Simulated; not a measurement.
# CeO2 (111): a search for reconstruction, part 3 of 4

The task, for CeO2: test whether the (111) surface reconstructs in a wider cell.

DFT PBE, scalar-relativistic, plane waves, PAW. Earlier steps stand in the parts before.

## 5. Variant: hubbard.sites [{species: Ce, l: f, u_eff: 1.0}], hubbard.double_counting fll, dr2_threshold 1.0e-08, n_extra_bands 2

File input.yaml:

```yaml
crystal:
  lattice:
    - [7.7274485295, 0.0, 0.0]
    - [-1.9318621324, 3.3460833665, 0.0]
    - [0.0, 0.0, 22.8867941295]
  atoms:
    - { symbol: O, position: [0.5, 0.0, 0.3276998936] }
    - { symbol: O, position: [0.0, 0.0, 0.3276998936] }
    - { symbol: Ce, position: [0.3333333333, 0.3333333333, 0.3621599148] }
    - { symbol: Ce, position: [0.8333333333, 0.3333333333, 0.3621599148] }
    - { symbol: O, position: [0.6666666667, 0.6666666667, 0.3966199361] }
    - { symbol: O, position: [0.1666666667, 0.6666666667, 0.3966199361] }
    - { symbol: O, position: [0.8333280532, 0.3333955029, 0.4639245714] }
    - { symbol: O, position: [0.333313155, 0.3333628642, 0.4639259198] }
    - { symbol: Ce, position: [0.6666399536, 0.6667360028, 0.4988644428] }
    - { symbol: Ce, position: [0.1666493374, 0.6667488501, 0.4988684912] }
    - { symbol: O, position: [-2.02574e-05, 8.59941e-05, 0.5338754248] }
    - { symbol: O, position: [0.4999787367, 7.45314e-05, 0.5338769563] }
    - { symbol: O, position: [0.1666301873, 0.6667698606, 0.6010293501] }
    - { symbol: O, position: [0.6666546369, 0.6667950601, 0.6010235593] }
    - { symbol: Ce, position: [-3.49704e-05, 8.93882e-05, 0.6356177404] }
    - { symbol: Ce, position: [0.4999747564, 8.83468e-05, 0.635621263] }
    - { symbol: O, position: [0.3333321038, 0.3335243384, 0.6690829467] }
    - { symbol: O, position: [0.8332892241, 0.3334544506, 0.6690804173] }
basis:
  ecutwfc: 420
kpoints:
  mp_grid: { grid: [5, 9, 1] }
hamiltonian:
  xc: pbe
  hubbard: { sites: [{ species: Ce, l: f, u_eff: 1.0 }], double_counting: fll }
scf:
  occupations: { method: gaussian, width: 0.05 }
  convergence: { dr2_threshold: 1.0e-08 }
  n_extra_bands: 2
output:
  forces: true
  eigenvalues: true
efield:
  axis: 3
  dipole_correction: true
  ramp_width: 0.04
```

Started as:

```bash
$ dft run input.yaml --threads 8 --pin off --max-ram 14336MiB --backend cpu --events-out ev --progress --plain --runs-dir out
```

The program printed:

```text
Warning: RAYON_NUM_THREADS=8 ignored (pool sized by the plan → 8); use --threads N
O: projections on atomic orbitals take those of the free atom [He] 2s2 2p4, of charge +0.00 (hamiltonian.pseudopotentials.projection_atoms); the dataset's partial waves leave at most 1.9e-8 of an orbital's norm unspanned inside its sphere
Ce: projections on atomic orbitals take those of the free atom [Kr 4d10] 4f1 5s2 5p6 5d1 6s2, of charge +0.00 (hamiltonian.pseudopotentials.projection_atoms); the dataset's partial waves leave at most 1.4e-5 of an orbital's norm unspanned inside its sphere
scf.n_extra_bands = 2 over 72 filled bands (N_el = 144.0): the run solves 74 bands
Engine: dft, x86_64-unknown-linux-gnu
Pseudopotentials: kind: paw
Pseudopotential: O, paw, valence charge 6, recommended cutoff 420 eV (normal), O.paw
Pseudopotential: Ce, paw, valence charge 12, recommended cutoff 420 eV (normal), Ce.paw
Functional definition: PBE
  parameter kappa = 0.804
  parameter beta = 0.06672455060314922
  exchange = pbe_x(kappa = kappa, mu = beta*pi^2/3)
  correlation = pbe_c(beta = beta)
Crystal: 18 atoms, lattice volume = 591.777 Å³
Basis set: ecut = 420 eV, 11579 PW (Γ), exchange–correlation on 108×54×320 points (8 copies of the dense FFT grid, shifted against one another)
Bands: 74, of which v1, the nominal top of the filled ones, is band 72 counted from 1 (71 counted from 0)
Symmetry: 1 space group operations
Space group: P1 (ITA 1), of the structure as read, at distance tolerance 8.4e-5 Å
k-points: 23 of 45 (time reversal used)
Non-local potential: O, projectors of the file, l = 0: 2, l = 1: 2, l = 2: 1
Non-local potential: Ce, projectors of the file, l = 0: 3, l = 1: 2, l = 2: 2, l = 3: 3
PAW form: soft (Blöchl's): semilocal exchange-correlation on the pseudo side does not see the compensation charge
PAW one-centre angular grid: O, 110 points (default); XC on 64 Gauss nodes
PAW one-centre angular grid: Ce, 590 points (default); XC on 64 Gauss nodes
Initial density: superposition of atomic densities (neutral atoms: chi_scale 0, normalization atom)
Initial wavefunctions: pseudopotential atomic-orbital guess
Functional: x = pbe(κ = 0.804, μ = 0.2195149727645171), c = pbe(β = 0.06672455060314922)
SCF iter   1: F=—  HF=-46326.639681 eV  |F-HF|=—  |Δ(HF+E_count)|=         —  Δρ=1.44e-1  dr2=1.45e2  ethr=3.10e-3  p=0.000 e·Å  D=1.43e-6 V/Å  ΔV_dip=-0.00 eV  dr2_dipole=1.03e-3  V_vac-E_F(+/−)=9.65/9.65 eV  ⟨swp⟩=8.1  Hψ=9528  notcnv=0
efield: sawtooth ramp at fractional position 0.9784 (placed from the atoms, in the widest stretch of the axis that holds none; the zero of the levels goes with the place), width 0.0400; the density the first Hamiltonian is built on has a dipole p = 0.000 e·Å; the dipole correction subtracts the counter field D = 1.43e-6 V/Å, which shifts the + side's vacuum level by -0.00 eV against the − side's; the planar-averaged density in the ramp window peaks in size at 1.9e-6 e/Å³
preconditioner: auto → Resta (q_TF=auto, 2.156 Å⁻¹)  ε∞=2.7  [insulator: Δε(μ)=6.420 eV  Ē_g=13.602 eV  σ=0.050 eV  W_gap=1.00  n_scr=108 (ndim 8)  ℏωp=17.5 eV  f_vac=0.512  D(μ)=0.00/eV (n_scr^D=0)  ε∞_Penn≈2.7  vacuum switching on, ρ_ref=1.3e-2 e/Å³]
SCF iter   2: F=—  HF=-46336.748841 eV  |F-HF|=—  |Δ(HF+E_count)|=    1.01e1  Δρ=4.87e-1  dr2=1.63e3  ethr=3.10e-3  p=0.020 e·Å  D=6.08e-3 V/Å  ΔV_dip=-0.14 eV  dr2_dipole=5.25e0  V_vac-E_F(+/−)=9.02/9.16 eV  ⟨swp⟩=20.7  Hψ=16451  notcnv=2  defer=41  recentre
preconditioner: auto → LDOS  [metal: Δε(μ)=0.000 eV  Ē_g=7.555 eV  σ=0.050 eV  W_gap=0.00  n_scr=108 (ndim 8)  ℏωp=17.5 eV  f_vac=0.527  D(μ)=83.03/eV (n_scr^D=1296)  β→1.0]
SCF iter   3: F=—  HF=-46311.178398 eV  |F-HF|=—  |Δ(HF+E_count)|=    2.56e1  Δρ=1.11e-1  dr2=8.97e1  ethr=3.10e-3  p=0.003 e·Å  D=1.06e-3 V/Å  ΔV_dip=-0.02 eV  dr2_dipole=9.84e-4  V_vac-E_F(+/−)=7.99/8.01 eV  ⟨swp⟩=6.2  Hψ=8681  notcnv=0
SCF iter   4: F=—  HF=-46298.381112 eV  |F-HF|=—  |Δ(HF+E_count)|=    1.28e1  Δρ=7.45e-2  dr2=4.03e1  ethr=3.10e-3  p=-0.178 e·Å  D=-5.43e-2 V/Å  ΔV_dip=1.24 eV  dr2_dipole=1.28e-1  V_vac-E_F(+/−)=6.55/5.30 eV  ⟨swp⟩=8.2  Hψ=4164  notcnv=0  defer=30
SCF iter   5: F=—  HF=-46292.422878 eV  |F-HF|=—  |Δ(HF+E_count)|=    5.96e0  Δρ=4.19e-2  dr2=1.19e1  ethr=3.10e-3  p=0.040 e·Å  D=1.22e-2 V/Å  ΔV_dip=-0.28 eV  dr2_dipole=5.44e-4  V_vac-E_F(+/−)=5.07/5.35 eV  ⟨swp⟩=10.7  Hψ=5593  notcnv=0  defer=27
SCF iter   6: F=—  HF=-46291.140911 eV  |F-HF|=—  |Δ(HF+E_count)|=    1.28e0  Δρ=2.78e-2  dr2=6.19e0  ethr=3.10e-3  p=-0.190 e·Å  D=-5.82e-2 V/Å  ΔV_dip=1.33 eV  dr2_dipole=2.45e-1  V_vac-E_F(+/−)=5.78/4.45 eV  ⟨swp⟩=11.4  Hψ=5122  notcnv=0  defer=34
SCF iter   7: F=—  HF=-46290.341132 eV  |F-HF|=—  |Δ(HF+E_count)|=   8.00e-1  Δρ=1.56e-2  dr2=1.78e0  ethr=3.10e-3  p=0.044 e·Å  D=1.36e-2 V/Å  ΔV_dip=-0.31 eV  dr2_dipole=2.76e-3  V_vac-E_F(+/−)=5.35/5.67 eV  ⟨swp⟩=6.6  Hψ=3481  notcnv=0  defer=12
SCF iter   8: F=—  HF=-46290.143632 eV  |F-HF|=—  |Δ(HF+E_count)|=   1.98e-1  Δρ=5.85e-3  dr2=2.58e-1  ethr=1.23e-3  p=0.014 e·Å  D=4.16e-3 V/Å  ΔV_dip=-0.10 eV  dr2_dipole=2.71e-4  V_vac-E_F(+/−)=5.39/5.48 eV  ⟨swp⟩=5.9  Hψ=4343  notcnv=0  defer=39
SCF iter   9: F=—  HF=-46290.165942 eV  |F-HF|=—  |Δ(HF+E_count)|=   2.23e-2  Δρ=7.18e-3  dr2=3.63e-1  ethr=1.79e-4  p=-0.002 e·Å  D=-5.62e-4 V/Å  ΔV_dip=0.01 eV  dr2_dipole=4.29e-3  V_vac-E_F(+/−)=5.47/5.45 eV  ⟨swp⟩=8.1  Hψ=4753  notcnv=0  defer=36
SCF iter  10: F=—  HF=-46290.131052 eV  |F-HF|=—  |Δ(HF+E_count)|=   3.49e-2  Δρ=1.33e-3  dr2=1.05e-2  ethr=1.79e-4  p=0.027 e·Å  D=8.38e-3 V/Å  ΔV_dip=-0.19 eV  dr2_dipole=4.41e-4  V_vac-E_F(+/−)=5.30/5.49 eV  ⟨swp⟩=7.7  Hψ=2893  notcnv=0  defer=35
SCF iter  11: F=—  HF=-46290.136637 eV  |F-HF|=—  |Δ(HF+E_count)|=   5.58e-3  Δρ=1.78e-3  dr2=2.40e-2  ethr=7.27e-6  p=0.015 e·Å  D=4.54e-3 V/Å  ΔV_dip=-0.10 eV  dr2_dipole=1.11e-4  V_vac-E_F(+/−)=5.37/5.47 eV  ⟨swp⟩=5.8  Hψ=4097  notcnv=0  defer=21
SCF iter  12: F=—  HF=-46290.135853 eV  |F-HF|=—  |Δ(HF+E_count)|=   7.84e-4  Δρ=9.00e-4  dr2=8.44e-3  ethr=7.27e-6  p=0.009 e·Å  D=2.73e-3 V/Å  ΔV_dip=-0.06 eV  dr2_dipole=1.07e-3  V_vac-E_F(+/−)=5.37/5.43 eV  ⟨swp⟩=8.3  Hψ=3684  notcnv=0  defer=31
SCF iter  13: F=—  HF=-46290.134971 eV  |F-HF|=—  |Δ(HF+E_count)|=   8.82e-4  Δρ=5.50e-4  dr2=2.03e-3  ethr=5.86e-6  p=0.019 e·Å  D=5.81e-3 V/Å  ΔV_dip=-0.13 eV  dr2_dipole=6.10e-6  V_vac-E_F(+/−)=5.31/5.45 eV  ⟨swp⟩=7.2  Hψ=3130  notcnv=0  defer=34
SCF iter  14: F=—  HF=-46290.134784 eV  |F-HF|=—  |Δ(HF+E_count)|=   1.87e-4  Δρ=9.55e-5  dr2=5.03e-5  ethr=1.41e-6  p=0.020 e·Å  D=6.25e-3 V/Å  ΔV_dip=-0.14 eV  dr2_dipole=1.62e-6  V_vac-E_F(+/−)=5.31/5.45 eV  ⟨swp⟩=4.3  Hψ=3012  notcnv=0  defer=3
SCF iter  15: F=—  HF=-46290.134814 eV  |F-HF|=—  |Δ(HF+E_count)|=   2.99e-5  Δρ=6.83e-5  dr2=2.73e-5  ethr=3.49e-8  p=0.020 e·Å  D=6.17e-3 V/Å  ΔV_dip=-0.14 eV  dr2_dipole=2.28e-7  V_vac-E_F(+/−)=5.31/5.45 eV  ⟨swp⟩=2.5  Hψ=3524  notcnv=0  defer=2
SCF iter  16: F=—  HF=-46290.134824 eV  |F-HF|=—  |Δ(HF+E_count)|=   1.01e-5  Δρ=3.19e-5  dr2=6.44e-6  ethr=1.89e-8  p=0.020 e·Å  D=6.14e-3 V/Å  ΔV_dip=-0.14 eV  dr2_dipole=3.11e-8  V_vac-E_F(+/−)=5.31/5.45 eV  ⟨swp⟩=2.3  Hψ=2561  notcnv=0  defer=1
SCF iter  17: F=—  HF=-46290.134983 eV  |F-HF|=—  |Δ(HF+E_count)|=   1.59e-4  Δρ=1.76e-5  dr2=2.12e-6  ethr=4.47e-9  p=0.020 e·Å  D=6.14e-3 V/Å  ΔV_dip=-0.14 eV  dr2_dipole=1.51e-8  V_vac-E_F(+/−)=5.31/5.45 eV  ⟨swp⟩=3.2  Hψ=3242  notcnv=0  defer=2
SCF iter  18: F=—  HF=-46290.134983 eV  |F-HF|=—  |Δ(HF+E_count)|=   2.76e-7  Δρ=1.09e-5  dr2=6.14e-7  ethr=1.47e-9  p=0.020 e·Å  D=6.12e-3 V/Å  ΔV_dip=-0.14 eV  dr2_dipole=3.23e-9  V_vac-E_F(+/−)=5.31/5.45 eV  ⟨swp⟩=2.3  Hψ=2428  notcnv=0  defer=2
SCF iter  19: F=—  HF=-46290.134984 eV  |F-HF|=—  |Δ(HF+E_count)|=   7.67e-7  Δρ=6.89e-6  dr2=1.31e-7  ethr=4.26e-10  p=0.020 e·Å  D=6.13e-3 V/Å  ΔV_dip=-0.14 eV  dr2_dipole=3.13e-10  V_vac-E_F(+/−)=5.31/5.45 eV  ⟨swp⟩=2.3  Hψ=2439  notcnv=0  defer=2
SCF iter  20: F=—  HF=-46290.134984 eV  |F-HF|=—  |Δ(HF+E_count)|=   2.43e-7  Δρ=3.97e-6  dr2=7.65e-8  ethr=9.07e-11  p=0.020 e·Å  D=6.12e-3 V/Å  ΔV_dip=-0.14 eV  dr2_dipole=3.45e-9  V_vac-E_F(+/−)=5.31/5.45 eV  ⟨swp⟩=2.2  Hψ=3396  notcnv=0
SCF iter  21: F=—  HF=-46290.134984 eV  |F-HF|=—  |Δ(HF+E_count)|=   6.61e-8  Δρ=2.02e-6  dr2=1.78e-8  ethr=5.31e-11  p=0.020 e·Å  D=6.13e-3 V/Å  ΔV_dip=-0.14 eV  dr2_dipole=1.40e-10  V_vac-E_F(+/−)=5.31/5.45 eV  ⟨swp⟩=2.2  Hψ=2805  notcnv=0  defer=1
SCF iter  22: F=-46290.134984 eV  HF=-46290.134984 eV  |F-HF|=5.78e-8  |Δ(HF+E_count)|=   3.52e-8  Δρ=1.02e-6  dr2=6.20e-9  ethr=6.94e-12  p=0.020 e·Å  D=6.13e-3 V/Å  ΔV_dip=-0.14 eV  dr2_dipole=3.32e-11  V_vac-E_F(+/−)=5.31/5.45 eV  ⟨swp⟩=17.7  Hψ=14019  notcnv=0
SCF 1 converged in 22 iterations: F = -46290.134984 eV  dr2 = 6.20e-9
SCF converged after 22 iterations
Free energy (F): -46290.134984 eV
Harris-Foulkes:  -46290.134984 eV  (|F-HF|=5.78e-8)
Internal energy: -46290.134984 eV  (E = F + TS)
E sigma→0 (E₀):  -46290.134984 eV
Fermi energy:    1.732324 eV
Dipole field:    D = 0.006121 V/Å  (p = 0.020017 e·Å, saw-weighted, corrected)
Work function:   Φ+ = 5.3107 eV   Φ− = 5.4508 eV
Levels:          The Fermi level and band energies are counted from a zero that moves with the ramp; work functions are not
--- Per-component energies (eV) ---
  E_band       = -1311.876362
  E_kinetic    = 4413.836144
  E_local      = -105087.192075  (includes V_loc(G=0)·N_el)
  E_nonlocal   = 184.794416
  E_hartree    = 51008.369132
  E_xc         = -2271.836877
  E_vxc        = -2675.272385  (∫ρ·V_xc dr)
  E_hubbard    = 2.572986  (on-site DFT+U / exact-exchange correction)
  E_vhub       = 2.320323  (the Hubbard potential's part of the band-sum identity)
  E_paw        = -34712.220845  (= ΣΔE_a)
  E_vpaw       = -167.119101  (= ΣTr[D̂ρ^β])
  E_aug_tail   = 0.028916  (compensation charges beyond the density's cutoff)
  E_efield     = 0.000061  (sawtooth field / dipole correction)
  E_vefield    = -0.007987  (∫n·V_field dr)
  E_ewald      = 40171.513157
  E_smearing   = -0.000000  (= −TS)
  E_closure    = 0.000000  (closes the sum)
  Σ components = -46290.134984   (vs F -46290.134984, Δ=0.00e0)
--- Forces (eV/Å), atoms counted from 1 ---
  atom   1  O     -0.00000531     0.00001338     0.13477991
  atom   2  O     -0.00003211    -0.00000250     0.13474401
  atom   3  Ce    -0.00053395     0.00000327    -0.16690843
  atom   4  Ce     0.00004273     0.00040851    -0.16685892
  atom   5  O     -0.00080653     0.00046618     0.02775080
  atom   6  O     -0.00039821     0.00050680     0.02762394
  atom   7  O     -0.00040140    -0.00039088    -0.00859896
  atom   8  O      0.00029387     0.00049542    -0.00872270
  atom   9  Ce     0.00105581     0.00003283     0.00935477
  atom  10  Ce     0.00000399    -0.00068632     0.00830125
  atom  11  O      0.00022052    -0.00001079     0.00709018
  atom  12  O     -0.00018433    -0.00009072     0.00655561
  atom  13  O      0.00018757     0.00005021    -0.01395506
  atom  14  O      0.00003798    -0.00045078    -0.01385816
  atom  15  Ce    -0.00004663     0.00033466    -0.00957354
  atom  16  Ce     0.00007565     0.00045833    -0.00957389
  atom  17  O     -0.00012819    -0.00096348     0.02060441
  atom  18  O      0.00061843    -0.00017397     0.02124193
  max |Σ_I F_I| component: 2.85e-6 eV/Å
--- Band table (eV; the first three rows and the last of 23) ---
  k-point 0: bands = ["-32.0036", "-31.9400", "-31.8647", "-31.8418", "-31.8212", "-31.7909", "-17.8554", "-17.5462", "-17.5180", "-17.3907", "-16.6742", "-16.1662", "-15.7032", "-15.3460", "-15.2798", "-14.9670", "-14.8355", "-14.7457", "-14.7066", "-14.6668", "-14.5563", "-14.4573", "-14.4071", "-14.4069", "-14.2964", "-14.2964", "-14.2342", "-14.2342", "-13.8325", "-13.6664", "-13.6403", "-12.7602", "-11.9749", "-11.8434", "-11.6213", "-11.2461", "-2.8624", "-2.8623", "-2.8015", "-2.6075", "-2.3357", "-2.3357", "-2.1120", "-2.1118", "-1.9808", "-1.9426", "-1.9222", "-1.4122", "-1.2158", "-0.9540", "-0.8337", "-0.4177", "-0.4150", "-0.2519", "-0.1789", "-0.1359", "-0.0940", "-0.0731", "-0.0730", "-0.0699", "-0.0612", "0.0423", "0.1118", "0.1647", "0.2816", "0.3124", "0.3599", "0.3599", "0.4081", "0.4082", "0.5373", "0.6648", "2.6894", "2.6981"]
  k-point 1: bands = ["-31.9866", "-31.9265", "-31.8545", "-31.8419", "-31.8212", "-31.7908", "-17.7563", "-17.4831", "-17.4799", "-17.2904", "-16.7645", "-16.4298", "-15.8690", "-15.8060", "-15.7186", "-15.5846", "-15.2706", "-14.7591", "-14.7170", "-14.6345", "-14.5329", "-14.4449", "-14.3281", "-14.2603", "-14.2527", "-13.9530", "-13.8953", "-13.6318", "-13.6225", "-13.3330", "-13.2396", "-12.7934", "-12.0796", "-11.9860", "-11.7918", "-11.4259", "-2.7506", "-2.6346", "-2.6289", "-2.5512", "-2.1996", "-2.0956", "-1.9818", "-1.9467", "-1.9455", "-1.8369", "-1.7742", "-1.3117", "-1.2909", "-1.0409", "-0.9487", "-0.8733", "-0.4721", "-0.3904", "-0.3422", "-0.2918", "-0.2312", "-0.1523", "-0.1494", "-0.0515", "0.0329", "0.1038", "0.1238", "0.1460", "0.2874", "0.3540", "0.3805", "0.4324", "0.4756", "0.5699", "0.5826", "0.7063", "2.7039", "2.7156"]
  k-point 2: bands = ["-31.9421", "-31.8919", "-31.8422", "-31.8297", "-31.8212", "-31.7906", "-17.5206", "-17.4457", "-17.4334", "-17.0874", "-17.0464", "-16.7630", "-16.5167", "-16.2676", "-16.1485", "-16.0719", "-15.4982", "-14.7620", "-14.7345", "-14.6485", "-14.5370", "-14.5237", "-14.4348", "-14.4068", "-14.3267", "-13.7511", "-13.2969", "-13.2134", "-12.8926", "-12.7809", "-12.6909", "-12.6179", "-12.2316", "-12.1163", "-12.0934", "-11.8382", "-2.4733", "-2.3607", "-2.2098", "-2.0743", "-1.9012", "-1.8863", "-1.8532", "-1.7706", "-1.6265", "-1.5913", "-1.4929", "-1.3566", "-1.3550", "-1.1977", "-1.1171", "-1.0259", "-0.8075", "-0.6569", "-0.4703", "-0.4473", "-0.2815", "-0.2766", "-0.2658", "0.0569", "0.0577", "0.1093", "0.1279", "0.2135", "0.2353", "0.3362", "0.3410", "0.5019", "0.6094", "0.6765", "0.7354", "0.7511", "2.7360", "2.7392"]
  k-point 22: bands = ["-31.9640", "-31.9088", "-31.8707", "-31.8416", "-31.8401", "-31.7981", "-17.6173", "-17.4458", "-17.3770", "-17.1049", "-16.9084", "-16.5329", "-16.1878", "-16.0565", "-15.6246", "-15.5728", "-15.4789", "-14.8505", "-14.6919", "-14.5847", "-14.4899", "-14.4864", "-14.3897", "-14.3748", "-14.1457", "-13.8423", "-13.7597", "-13.7037", "-13.2014", "-12.9892", "-12.9632", "-12.7497", "-12.1955", "-12.1894", "-12.0330", "-11.6681", "-2.6033", "-2.4503", "-2.3808", "-2.3469", "-2.0551", "-2.0270", "-1.9653", "-1.8428", "-1.8079", "-1.7285", "-1.6509", "-1.4640", "-1.2557", "-1.2022", "-1.1754", "-1.0798", "-0.7868", "-0.7064", "-0.6439", "-0.5649", "-0.3667", "-0.3118", "-0.0681", "-0.0359", "0.0162", "0.0758", "0.1233", "0.1568", "0.3808", "0.3847", "0.4383", "0.4534", "0.6201", "0.6259", "0.6566", "0.7484", "2.7211", "2.7470"]
Occupation matrices written to <dir>
```

Wall time 74 s (8 threads of AMD EPYC 7R43 (Zen 3), shared host); peak memory 3.4 GiB.

| run | ending | energy change | gap (eV) | force (eV/Å) | cycles | time |
| --- | --- | --- | --- | --- | --- | --- |
| step 4 | converged | 0 | 1.84 | 0.17 | - | 4.8 min |
| variant | converged | +146.8 meV/atom (U changed: no physical gain or loss) | 1.92 | 0.17 | 22 | 74 s |

Changing the Hubbard U, convergence setting and band count moves the energy by +146.8 meV/atom, and the gap on the mesh goes from 1.84 to 1.92 eV. The U term adds an energy of its own, so the shift says nothing about which run is better. U shifts the shell's levels, filled ones down and empty ones up, which widens the gap here.

(Part 3 of 4 ends here.)
